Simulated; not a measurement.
Turn this script for the program's Python interface into the input file that the command-line program reads.

`ch9alosi2_energy.py`
```python
# -*- coding: utf-8 -*-
"""Single point of CH9AlOSi2 in a Gaussian basis."""

import warnings

import dft as az

warnings.simplefilter("ignore", az.DeckWarning)

geometry_ang = [
    ("C", (-1.3951, -0.0234, 1.8433)),
    ("Al", (0.2227, -0.7206, 1.0413)),
    ("O", (1.4891, -1.4287, 2.1136)),
    ("Si", (0.6138, -0.6462, -1.2958)),
    ("Si", (0.4427, 1.461, -1.9849)),
    ("H", (-2.0934, 0.424, 1.0182)),
    ("H", (-1.95, -0.7766, 2.3883)),
    ("H", (-1.1503, 0.8642, 2.5205)),
    ("H", (1.2879, -2.3718, 2.2403)),
    ("H", (1.854, -1.2249, -1.6096)),
    ("H", (-0.5341, -1.4293, -1.9293)),
    ("H", (0.6387, 1.5366, -3.4085)),
    ("H", (-0.9177, 2.0567, -1.6204)),
    ("H", (1.4786, 2.2498, -1.2882)),
]
ch9alosi2 = az.Crystal.molecule()
for symbol, xyz in geometry_ang:
    ch9alosi2 = ch9alosi2.atom(symbol, xyz)

base = (
    ch9alosi2.calculation()
    .basis(gaussian="def2-TZVP")
    .correlation("rpa")
)
trace = []
outcome = base.session().plan().execute(on_event=trace.append)
data = outcome.report
for event in trace:
    if event["event"] == "mean_field_evaluation" and event["data"]["evaluation"] <= 25:
        print("pass {evaluation:3d}  E = {energy_ev:.6f} eV  gradient {gradient_ev:.1e}".format(**event["data"]))

print(f"E = {data['free_energy_ev']:.6f} eV = {data['free_energy_ev'] / 27.211386246:.7f} Ha")
print("converged:", data["converged"], " doubts:", data["published_state_doubts"] or "none")

print("correlation energy", round(data["free_energy_ev"] - data["reference_energy_ev"], 5), "eV")
cluster = data["correlation"].get("coupled_cluster")
if cluster:
    print("cycles", cluster["cycles"], " T1 diagnostic", round(cluster["t1_diagnostic"], 4), " largest double", round(cluster["largest_double"], 4))

field = data["mean_field"]
print("<S^2> =", round(abs(field["state"]["spin_squared"]), 4), " relativity:", field["relativity"])
print("passes:", field["passes"])
if "symmetry" in field:
    print("occupied orbitals by irrep:", field["symmetry"]["occupied"])
```

`python ch9alosi2_energy.py` gives:
```text
pass   1  E = -25514.773450 eV  gradient 4.7e+01
pass   2  E = -25514.949489 eV  gradient 4.8e+01
pass   3  E = -25518.578636 eV  gradient 3.2e+01
pass   4  E = -25520.322869 eV  gradient 4.7e+00
pass   5  E = -25520.417514 eV  gradient 1.6e+00
pass   6  E = -25520.427886 eV  gradient 3.1e-01
pass   7  E = -25520.428020 eV  gradient 3.1e-01
pass   8  E = -25520.438121 eV  gradient 4.4e-01
pass   9  E = -25520.438904 eV  gradient 7.6e-02
pass  10  E = -25520.438950 eV  gradient 4.7e-05
pass  11  E = -25520.438953 eV  gradient 5.7e-03
pass  12  E = -25520.438953 eV  gradient 1.0e-06
pass  13  E = -25520.438953 eV  gradient 8.2e-05
pass  14  E = -25520.438953 eV  gradient 2.8e-06
pass  15  E = -25520.438953 eV  gradient 3.0e-06
E = -25545.216403 eV = -938.7693877 Ha
converged: True  doubts: none
correlation energy -24.77745 eV
<S^2> = 0.0  relativity: none
passes: {'evaluations': 13, 'products': 43}
occupied orbitals by irrep: [{'A': 32}, {'A': 32}]
```

`input.yaml`:
```yaml
crystal:
  periodic: [false, false, false]
  atoms:
    - { symbol: C, position_ang: [-1.3951, -0.0234, 1.8433] }
    - { symbol: Al, position_ang: [0.2227, -0.7206, 1.0413] }
    - { symbol: O, position_ang: [1.4891, -1.4287, 2.1136] }
    - { symbol: Si, position_ang: [0.6138, -0.6462, -1.2958] }
    - { symbol: Si, position_ang: [0.4427, 1.461, -1.9849] }
    - { symbol: H, position_ang: [-2.0934, 0.424, 1.0182] }
    - { symbol: H, position_ang: [-1.95, -0.7766, 2.3883] }
    - { symbol: H, position_ang: [-1.1503, 0.8642, 2.5205] }
    - { symbol: H, position_ang: [1.2879, -2.3718, 2.2403] }
    - { symbol: H, position_ang: [1.854, -1.2249, -1.6096] }
    - { symbol: H, position_ang: [-0.5341, -1.4293, -1.9293] }
    - { symbol: H, position_ang: [0.6387, 1.5366, -3.4085] }
    - { symbol: H, position_ang: [-0.9177, 2.0567, -1.6204] }
    - { symbol: H, position_ang: [1.4786, 2.2498, -1.2882] }
basis:
  gaussian: { orbitals: def2-TZVP }
correlation:
  method: rpa
```

The program run on that file:
```console
$ dft run input.yaml --threads 1 --pin off --max-ram 4096MiB --backend cpu --events-out ev --progress --plain --runs-dir out
Engine: dft, x86_64-unknown-linux-gnu
Functional definition: HF
  exchange = exact_x
  correlation = 0
1513 factors; integrals over basis functions are off by at most 1.4e-3 eV
mean field evaluation 1: about -25514.7734 eV, gradient 4.7e1 eV
mean field evaluation 2: about -25514.9495 eV, gradient 4.8e1 eV
mean field evaluation 4: about -25520.3229 eV, gradient 4.7e0 eV
mean field evaluation 8: about -25520.4381 eV, gradient 4.4e-1 eV
mean field -25520.43895266 eV, -937.8588331354 hartree, gradient 3.0e-6 eV, S^2 0.000000; 0 other end points of the search recorded, 0 dependent functions left out
17 core orbitals not correlated: weight in the atoms' cores, before any rotation towards them, 1.000 or more for the frozen orbitals, at most 0.000 for the correlated occupied ones
reference -25520.43895266 eV, -937.8588331354 hartree; 15, 15 occupied and 195, 195 virtual orbitals, 1513 factors
Total energy: -25545.21640330 eV, -938.7693876518 hartree
```

Notes:
- Total energies depend on the basis set; only differences at equal settings carry meaning.
- The geometry is a force-field or estimated start, not a minimum of this method, and the basis set is short of its limit.
- Inner cores stay frozen, so this is valence correlation.
- S² is that of the Hartree-Fock reference.
- Early passes use coarser integrals and grids, so their energies can't be compared with the last.
- Timing: 8.8 s on 1 thread of Intel(R) Xeon(R) 6975P-C (Granite Rapids) (shared host), peak memory 0.57 GiB.

(A comment or docstring line of the script was reworded after the run, the code is as it ran; lines on the test bed's own set-up are left out of the output.)
